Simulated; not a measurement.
# GePNH (quartet): trial inputs and their diagnosis at a displaced geometry (v1)

1 input is run for GePNH (quartet) as typed; the log has to tell whether the result can be used and what must change.

Computed with an electronic-structure code, Gaussian basis. Level: the settings change from run to run.

31 further runs of the same task are left out: 7 for a known fault of the program, 8 that didn't finish, 16 set aside as unsound or not needed.

## 1. What is computed

The geometry is a PBE0/def2-TZVP stationary point (not a proven minimum) with its atoms shifted at random (size 0.040 Å). No spin-orbit coupling is included. 

4 atoms, charge 0, spin multiplicity 4.

Atoms are counted from 1 here; the program's logs count them from 0.

Bond lengths: Ge1–P2 2.347 Å, P2–N3 1.526 Å, N3–H4 0.993 Å. Angles: Ge1–P2–N3 115.7°, P2–N3–H4 140.1°.

## 2. Attempt 1

Input file in.yaml:

```yaml
crystal:
  periodic: [false, false, false]
  atoms:
    - {symbol: Ge, position_ang: [-0.004874, -0.088880, 1.012797]}
    - {symbol: P, position_ang: [-0.005708, 0.521288, -1.253158]}
    - {symbol: N, position_ang: [0.042256, -0.633807, -2.249421]}
    - {symbol: H, position_ang: [-0.060521, -0.806050, -3.222005]}
basis:
  gaussian: {orbitals: STO-3G}
magnetization: {spin_polarized: false, initial_magnetization: 3}
correlation: {active_space: {window: {electrons: 5, orbitals: 5}, states: [{multiplicity: 4, weights: [0]}]}}
```

The run is started by

```console
> dft run in.yaml --threads 1 --pin off --events-out ev --progress --plain --max-ram 2393MiB
```

The program printed:

```text
Error: set 0 asks for 1 states and needs as many positive weights; it has [0.0]
```

Wall time 0.03 s (1 thread of Arm Neoverse V2, shared host).

What is wrong: The run was refused. The list of states asked for (weights, spin or count) can't be met. Fix: mend what the message names.

## 3. How the runs ended

```csv
attempt,level,ended,cause,time
1,"CASSCF(5,5)/STO-3G",refused,"the list of states asked for (weights, spin or count) can't be met",0.03 s
```

1 refused.
